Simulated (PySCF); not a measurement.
**C₆H₁₀Se: runs on many settings**

Which settings matter for C₆H₁₀Se (`C=CC(=C)[Se]CC`), and how do bad ones show?

Programs: PySCF 2.14.0, with density-fitted response routines of our own. Each step states its level of theory. These are calculated values for one molecule in the gas phase, unless marked as measured. Atoms count from 0, in the outputs and in this text.

### Step 1. The molecule as given

17 atoms, charge 0, multiplicity 1; geometry from: GFN2-xTB.

Bonds of the start (Å): C0–C1 1.33, C1–C2 1.46, C2–C3 1.33, C2–Se4 1.92, Se4–C5 1.97, C5–C6 1.52, C0–H7 1.08, C0–H8 1.08, C1–H9 1.08, C3–H10 1.08, C3–H11 1.08, C5–H12 1.09, C5–H13 1.09, C6–H14 1.09, C6–H15 1.09, C6–H16 1.09.

### Step 2. NMR shieldings: PBE0/pcSseg-1

What the job is given:

```
{"job": {"kind": "nmr", "xc": "PBE0", "basis": "pcSseg-1"}, "charge": 0, "multiplicity": 1}
C     -2.847525     1.447854     0.237289
C     -2.548586     0.163634     0.098003
C     -1.206840    -0.396745     0.157054
C     -0.983844    -1.700324    -0.013613
Se     0.207309     0.863164     0.500751
C      1.800556    -0.288707     0.376994
C      3.050764     0.549255     0.565865
H     -2.078960     2.188376     0.410593
H     -3.860342     1.807104     0.181781
H     -3.331547    -0.564229    -0.077479
H     -1.803131    -2.373842    -0.205663
H     -0.006874    -2.146925     0.027730
H      1.786318    -0.756254    -0.609395
H      1.721320    -1.053901     1.151471
H      3.054482     1.017005     1.549258
H      3.936310    -0.077577     0.476293
H      3.103591     1.334144    -0.187381
```

With the program's defaults for keys left out, this is: GIAO PBE0/pcSseg-1 NMR shielding, non-relativistic, gas phase.

On the command line:

```sh
$ OMP_NUM_THREADS=1 python probes_run.py task.json out
```

This one command runs all jobs of the session in turn.

Output:

```text
coarse grid: 63136 points
cycle   1  E = -2635.2542770119  dE = -3.164e-01  |g| = 7.495e-01  |ddm| = 3.873e+00
cycle   2  E = -2635.2576350750  dE = -3.358e-03  |g| = 5.409e-01  |ddm| = 6.639e-01
cycle   3  E = -2635.2969306377  dE = -3.930e-02  |g| = 1.403e-01  |ddm| = 4.505e-01
cycle   4  E = -2635.3006601515  dE = -3.730e-03  |g| = 6.147e-02  |ddm| = 2.009e-01
cycle   5  E = -2635.3017357750  dE = -1.076e-03  |g| = 1.116e-02  |ddm| = 6.750e-02
cycle   6  E = -2635.3017696611  dE = -3.389e-05  |g| = 2.595e-03  |ddm| = 1.453e-02
cycle   7  E = -2635.3017711190  dE = -1.458e-06  |g| = 8.988e-04  |ddm| = 2.873e-03
final grid: 134048 points
cycle   8  E = -2635.3017271247  dE =  1.040e-07  |g| = 1.203e-03  |ddm| = 2.445e-03
cycle   9  E = -2635.3017266170  dE =  5.077e-07  |g| = 1.820e-03  |ddm| = 2.475e-03
cycle  10  E = -2635.3017274701  dE = -8.531e-07  |g| = 2.494e-04  |ddm| = 1.613e-03
cycle  11  E = -2635.3017274859  dE = -1.580e-08  |g| = 2.581e-05  |ddm| = 2.343e-04
cycle  12  E = -2635.3017274861  dE = -1.655e-10  |g| = 6.061e-06  |ddm| = 3.311e-05
converged SCF energy = -2635.3017274861

GIAO shielding tensors (ppm)
atom      isotropic    diamagn.    paramagn.     s11        s22        s33       span
  0 C       63.766     256.892    -193.125    -42.223     66.988    166.534    208.757
  1 C       42.197     251.496    -209.299    -65.735     52.497    139.828    205.563
  2 C       27.870     258.654    -230.785    -71.341     23.961    130.989    202.330
  3 C       67.985     254.394    -186.409    -29.086     76.723    156.319    185.405
  4 Se    1502.466    3000.861   -1498.395   1108.133   1375.619   2023.646    915.513
  5 C      157.510     251.422     -93.912    137.254    164.779    170.499     33.245
  6 C      173.826     244.940     -71.114    164.570    167.854    189.052     24.482
  7 H       26.044      33.846      -7.802     22.538     23.196     32.397      9.859
  8 H       26.210      27.473      -1.263     24.701     24.887     29.043      4.342
  9 H       24.997      30.094      -5.097     23.043     24.543     27.406      4.363
 10 H       26.080      31.132      -5.052     23.349     24.586     30.305      6.956
 11 H       26.693      34.002      -7.308     23.164     24.150     32.766      9.601
 12 H       28.953      33.453      -4.500     23.062     28.097     35.699     12.637
 13 H       28.890      32.732      -3.841     22.960     28.031     35.681     12.721
 14 H       30.269      28.740       1.529     25.230     28.795     36.784     11.554
 15 H       30.073      26.727       3.346     24.830     27.051     38.339     13.510
 16 H       30.276      29.163       1.114     25.128     29.001     36.699     11.571
```

Wall time 23 s (1 thread of Intel Xeon 6975P-C, shared host); peak memory 0.84 GiB.

Shifts follow as δ = σ(reference) − σ, with reference shieldings (ppm) from runs at the same level and on the same kind of geometry: ¹H TMS 31.72, ¹³C TMS 186.9, ⁷⁷Se Me2Se 1758. The references are single molecules in the gas phase. Atoms listed in one row are averaged.

```
        atoms                          environment  σ (ppm)  δ (ppm)
           C2      fully substituted alkene carbon     27.9    159.1
           C1                            alkene CH     42.2    144.7
           C0                 terminal =CH2 carbon     63.8    123.2
           C3                 terminal =CH2 carbon     68.0    118.9
           C5                 sp3 CH2 bonded to Se    157.5     29.4
           C6                        methyl carbon    173.8     13.1
           H9             hydrogen on an alkene CH    25.00     6.72
           H7   hydrogen on a terminal =CH2 carbon    26.04     5.67
          H10   hydrogen on a terminal =CH2 carbon    26.08     5.64
           H8   hydrogen on a terminal =CH2 carbon    26.21     5.51
          H11   hydrogen on a terminal =CH2 carbon    26.69     5.02
     H12, H13  hydrogen on an sp3 CH2 bonded to Se    28.92     2.80
H14, H15, H16          hydrogen on a methyl carbon    30.21     1.51
          Se4               selenium bonded to 2 C     1502      256
```

Charges from the same density, by scheme (e):

```
atoms  Mulliken    IAO  Hirshfeld  ESP fit
   C0     -0.14  -0.31      -0.10    -0.49
   C1     -0.12  -0.14      -0.05    -0.01
   C2     -0.34  -0.11      -0.03     0.00
   C3     -0.07  -0.34      -0.12    -0.37
  Se4     -0.01   0.16       0.06    -0.22
   C5     -0.37  -0.35      -0.08     0.07
   C6     -0.25  -0.42      -0.12    -0.39
```

Mayer bond orders: C0–C1 1.92, C1–C2 1.07, C2–C3 1.83, C2–Se4 1.02, Se4–C5 1.02, C5–C6 1.05.

### Step 3. Excited states and response: PBE0/def2-SVPD

The job, as its differences from that of step 2:

```diff
@@ -1,2 +1,2 @@
-{"job": {"kind": "nmr", "xc": "PBE0", "basis": "pcSseg-1"}, "charge": 0, "multiplicity": 1}
+{"job": {"kind": "uv", "xc": "PBE0", "basis": "def2-SVPD", "nstates": 6, "ntriplets": 2}, "charge": 0, "multiplicity": 1}
 C     -2.847525     1.447854     0.237289
```

Level: TDDFT PBE0/def2-SVPD, vertical, gas phase, core orbitals frozen in the response.

Output:

```text
coarse grid: 63136 points
cycle   1  E = -2635.1042970399  dE = -2.613e-01  |g| = 3.688e-01  |ddm| = 6.746e+00
cycle   2  E = -2635.1086777954  dE = -4.381e-03  |g| = 3.526e-01  |ddm| = 1.206e+00
cycle   3  E = -2635.1394941653  dE = -3.082e-02  |g| = 5.423e-02  |ddm| = 5.468e-01
cycle   4  E = -2635.1400045818  dE = -5.104e-04  |g| = 3.720e-02  |ddm| = 1.651e-01
cycle   5  E = -2635.1403905956  dE = -3.860e-04  |g| = 6.475e-03  |ddm| = 7.729e-02
cycle   6  E = -2635.1404022387  dE = -1.164e-05  |g| = 2.499e-03  |ddm| = 1.891e-02
cycle   7  E = -2635.1404034837  dE = -1.245e-06  |g| = 3.638e-04  |ddm| = 4.409e-03
final grid: 134048 points
cycle   8  E = -2635.1403484975  dE = -8.979e-08  |g| = 5.253e-04  |ddm| = 1.355e-02
cycle   9  E = -2635.1403483576  dE =  1.399e-07  |g| = 8.771e-04  |ddm| = 2.185e-03
cycle  10  E = -2635.1403485691  dE = -2.115e-07  |g| = 9.478e-05  |ddm| = 1.359e-03
cycle  11  E = -2635.1403485712  dE = -2.108e-09  |g| = 1.540e-05  |ddm| = 1.680e-04
cycle  12  E = -2635.1403485713  dE = -6.139e-11  |g| = 5.677e-06  |ddm| = 5.240e-05
converged SCF energy = -2635.1403485713

Static polarisability (au): isotropic 105.809, principal 70.782 115.103 131.542

Singlet excitations
state   eV       nm        f      main configurations
  1   4.2240    293.5   0.05387   H->L 0.93
  2   4.8343    256.5   0.00059   H->L+1 0.92
  3   5.6267    220.3   0.01030   H->L+2 0.96
  4   5.8131    213.3   0.03557   H->L+3 0.75, H->L+4 0.11
  5   5.8481    212.0   0.37918   H-1->L 0.82
  6   6.2375    198.8   0.01531   H->L+4 0.47, H-2->L 0.23, H-1->L+1 0.18

Triplet excitations (Tamm-Dancoff, eV): 3.0497 3.9611
```

It took 35 s on 1 thread of Intel Xeon 6975P-C, shared host; peak memory 0.96 GiB.

The orbitals next to the gap, with their largest atomic shares:

```
orbital     eV                       atoms
 HOMO−3  -9.41  Se4 21 %, C2 15 %, C5 13 %
 HOMO−2  -8.53   Se4 52 %, C5 15 %, C2 9 %
 HOMO−1  -7.19   C0 28 %, C1 23 %, C2 14 %
   HOMO  -6.04  Se4 56 %, C3 15 %, C2 13 %
   LUMO  -0.95   C3 24 %, C0 24 %, C2 16 %
 LUMO+1   0.16  Se4 42 %, C5 13 %, C6 10 %
 LUMO+2   0.72    Se4 55 %, C2 6 %, C5 5 %
```

With each of the 6 states as a Gaussian band of 0.4 eV half-width at 1/e, the curve within the window shown has maxima at 294 nm (ε 2,200), 212 nm (ε 17,000) L/(mol cm). Beyond the last state computed it falls off for lack of states. The curve at chosen wavelengths:

(nm, ε (L/mol/cm)): (190, 1197), (196, 4306), (202, 10115), (208, 15803), (214, 17133), (220, 13544), (226, 8187), (233, 3436), (239, 1350), (245, 488), (251, 237), (257, 277), (263, 498), (269, 858), (275, 1301), (281, 1733), (287, 2051), (293, 2182), (299, 2112), (306, 1831), (312, 1496), (318, 1146), (324, 830), (330, 572), (336, 377), (342, 239)

Further results of this job:

```
           property  computed
  dipole moment (D)      1.31
polarisability (Å³)     15.68
 HOMO–LUMO gap (eV)      5.09
      −ε(HOMO) (eV)      6.04
```

### Step 4. NMR shieldings: BP86/pcSseg-1

The job, as its differences from that of step 3:

```diff
@@ -1,2 +1,2 @@
-{"job": {"kind": "uv", "xc": "PBE0", "basis": "def2-SVPD", "nstates": 6, "ntriplets": 2}, "charge": 0, "multiplicity": 1}
+{"job": {"kind": "nmr", "xc": "BP86", "basis": "pcSseg-1", "pop": true, "scf": {"level_shift": 2.0, "max_cycle": 100}}, "charge": 0, "multiplicity": 1}
 C     -2.847525     1.447854     0.237289
```

Method: GIAO BP86/pcSseg-1 NMR shielding, non-relativistic, gas phase.

Output:

```text
final grid: 134048 points
cycle   1  E = -2635.8625430933  dE = -2.800e-01  |g| = 1.048e+00  |ddm| = 3.595e+00
cycle   2  E = -2636.0714975917  dE = -2.090e-01  |g| = 4.166e-01  |ddm| = 4.828e-01
cycle   3  E = -2636.1161458827  dE = -4.465e-02  |g| = 2.666e-01  |ddm| = 2.404e-01
cycle   4  E = -2636.1340329039  dE = -1.789e-02  |g| = 2.020e-01  |ddm| = 1.727e-01
cycle   5  E = -2636.1447170827  dE = -1.068e-02  |g| = 1.507e-01  |ddm| = 1.378e-01
cycle   6  E = -2636.1509090286  dE = -6.192e-03  |g| = 1.175e-01  |ddm| = 1.115e-01
cycle   7  E = -2636.1545818159  dE = -3.673e-03  |g| = 9.572e-02  |ddm| = 9.102e-02
cycle   8  E = -2636.1569527242  dE = -2.371e-03  |g| = 7.905e-02  |ddm| = 7.465e-02
cycle   9  E = -2636.1585706575  dE = -1.618e-03  |g| = 6.508e-02  |ddm| = 6.116e-02
cycle  10  E = -2636.1596246812  dE = -1.054e-03  |g| = 5.506e-02  |ddm| = 5.025e-02
[... 80 cycles left out ...]
cycle  91  E = -2636.1623274219  dE = -8.222e-10  |g| = 7.060e-05  |ddm| = 2.125e-05
cycle  92  E = -2636.1623274226  dE = -7.130e-10  |g| = 6.683e-05  |ddm| = 1.996e-05
cycle  93  E = -2636.1623274233  dE = -6.407e-10  |g| = 6.311e-05  |ddm| = 1.878e-05
cycle  94  E = -2636.1623274238  dE = -5.825e-10  |g| = 5.967e-05  |ddm| = 1.768e-05
cycle  95  E = -2636.1623274244  dE = -5.075e-10  |g| = 5.650e-05  |ddm| = 1.677e-05
cycle  96  E = -2636.1623274248  dE = -4.493e-10  |g| = 5.343e-05  |ddm| = 1.570e-05
cycle  97  E = -2636.1623274252  dE = -4.093e-10  |g| = 5.047e-05  |ddm| = 1.475e-05
cycle  98  E = -2636.1623274256  dE = -3.643e-10  |g| = 4.780e-05  |ddm| = 1.389e-05
cycle  99  E = -2636.1623274259  dE = -3.170e-10  |g| = 4.523e-05  |ddm| = 1.306e-05
cycle 100  E = -2636.1623274262  dE = -2.829e-10  |g| = 4.279e-05  |ddm| = 1.235e-05
SCF not converged, last energy = -2636.1623274262
```

Wall time 2.3 min (1 thread of Intel Xeon 6975P-C, shared host); peak memory 0.66 GiB.

Why it failed: The energy still falls at cycle 100 (gradient 4.3e-05): so large a level shift slows each step until the cap is reached. The remedy is to lower it to 0.1 to 0.3, or drop it. Numbers printed on the way are no properties of the molecule.

(Continued in part 2 of 2.)
